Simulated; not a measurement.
# RbCaOs3: a trial structure relaxed, part 2 of 2

Where does RbCaOs3 go from the start given, cubic perovskite type (Pm-3m, No. 221)?

DFT PBE, scalar-relativistic, plane waves, PAW. Earlier steps stand in the parts before.

## Step 4: Full relaxation

input.yaml reads:

```yaml
crystal:
  lattice:
    - [4.969756054, 0.0, 0.0]
    - [0.0, 4.969756054, 0.0]
    - [0.0, 0.0, 4.969756054]
  atoms:
    - { symbol: Rb, position: [0.0, 0.0, 0.0] }
    - { symbol: Ca, position: [0.5, 0.5, 0.5] }
    - { symbol: Os, position: [0.0, 0.5, 0.5] }
    - { symbol: Os, position: [0.5, 0.0, 0.5] }
    - { symbol: Os, position: [0.5, 0.5, 0.0] }
basis:
  ecutwfc: 420
kpoints:
  mp_grid: { grid: [8, 8, 8] }
hamiltonian:
  xc: pbe
scf:
  occupations: { method: gaussian, width: 0.1 }
output:
  forces: true
  stress: true
  eigenvalues: true
relax:
  adjacent_minimum: "off"
  f_tol: 0.01
  max_steps: 80
  cell: { stress_tol: 0.05 }
```

Command:

```bash
> dft run input.yaml --threads 1 --pin off --max-ram 2560MiB --backend cpu --events-out ev --progress --plain --runs-dir out
```

Standard output (excerpt; [...] marks lines left out):

```text
Warning: RAYON_NUM_THREADS=1 ignored (pool sized by the plan → 1); use --threads N
[...]
Pseudopotentials: kind: paw
Pseudopotential: Rb, paw, valence charge 9, recommended cutoff 420 eV (normal), Rb.paw
Pseudopotential: Ca, paw, valence charge 10, recommended cutoff 420 eV (normal), Ca.paw
Pseudopotential: Os, paw, valence charge 16, recommended cutoff 420 eV (normal), Os.paw
Functional definition: PBE
[...]
Crystal: 5 atoms, lattice volume = 122.745 Å³
Basis set: ecut = 420 eV, 2373 PW (Γ), exchange–correlation on 72×72×72 points (8 copies of the dense FFT grid, shifted against one another)
Bands: 41, of which v1, the nominal top of the filled ones, is band 34 counted from 1 (33 counted from 0)
Symmetry: 48 space group operations
Space group: Pm-3m (ITA 221), of the structure as read, at distance tolerance 5.0e-5 Å
k-points: 35 of 512
[...]
--- Stress (GPa, compression-positive) ---
        0.002014      -0.000000      -0.000000
       -0.000000       0.002014       0.000000
       -0.000000       0.000000       0.002014
  P = ⅓ Tr σ = 0.0020 GPa (0.020 kbar)
--- Band table (eV; the first three rows and the last of 35) ---
[...]
--- Relaxed structure (3 steps of the walk, 3 accepted, 1 SCFs on fresh bases) ---
  F+E_penalty+E_count = -39222.01289195 eV   max|allowed force component| = 2.006e-29 eV/Å   (the final SCF, on the basis selected at the relaxed cell)
  cell:  # Å, volume = 124.4036 Å³
    - [4.992034812647223, 1.1555579666323415e-33, 1.2839532962581572e-34]
    - [8.9876730738071e-34, 4.992034812647223, 0.0]
    - [1.2839532962581572e-34, 0.0, 4.992034812647223]
  atoms:
    - { symbol: Rb, position: [-1.3573644608414186e-36, 1.4532377873518376e-36, 1.6147086526285728e-37] }
    - { symbol: Ca, position: [0.5, 0.5, 0.5] }
    - { symbol: Os, position: [1.6449844408513617e-36, 0.5, 0.5] }
    - { symbol: Os, position: [0.5, -4.642287375699654e-37, 0.5] }
    - { symbol: Os, position: [0.5, 0.5, -1.1605718436435516e-37] }
```

It took 81 s on 1 thread of AMD EPYC (Zen 3), shared host; peak memory 0.49 GiB.

Step by step:

```csv
step,E - E(step 1) (eV/cell),largest force component (eV/Å),pressure (GPa),volume (Å³)
1,0.0000,0.0000,0.61,122.75
2,-0.0028,0.0000,0.14,124.01
3,-0.0029,0.0000,0.00,124.40
4,-0.0031,0.0000,0.00,124.40
```

Step 1 is the start. Step 4 repeats the geometry before it on a plane-wave basis chosen anew for that cell, so its energy need not be comparable with the rows above.

|  | before | after | change |
| --- | --- | --- | --- |
| a (Å) | 4.970 | 4.992 | +0.4 % |
| b (Å) | 4.970 | 4.992 | +0.4 % |
| c (Å) | 4.970 | 4.992 | +0.4 % |
| volume (Å³/atom) | 24.55 | 24.88 | +1.4 % |
| shortest distance (Å) | 2.485 | 2.496 | +0.4 % |
| space group (0.01 Å) | Pm-3m | Pm-3m | same |

Forces and stress were held to the start's 48 operations: a distortion of lower symmetry was not tested.

## Step 5: Results

The summary covers parts 1 to 2. Changes of volume or cell count from the first structure of part 1.

Formation energies count from the elements, computed with the same settings in runs not shown here.

```
                          quantity                                                                      value
                              cell  a = 4.992 Å, b = 4.992 Å, c = 4.992 Å, α = 90.00°, β = 90.00°, γ = 90.00°
                       space group                                                            Pm-3m (No. 221)
                            volume                                                              24.88 Å³/atom
                   gap on the mesh                                                               none (metal)
formation energy from the elements                                                             +3.176 eV/atom
```

In words: The space group stayed Pm-3m, and from the first guess the volume went from 20.70 to 24.88 Å³/atom. The formation energy of +3.18 eV/atom is positive, so the elements lie lower than this structure; another structure of the compound can lie lower. Spin-orbit coupling is left out for Os.
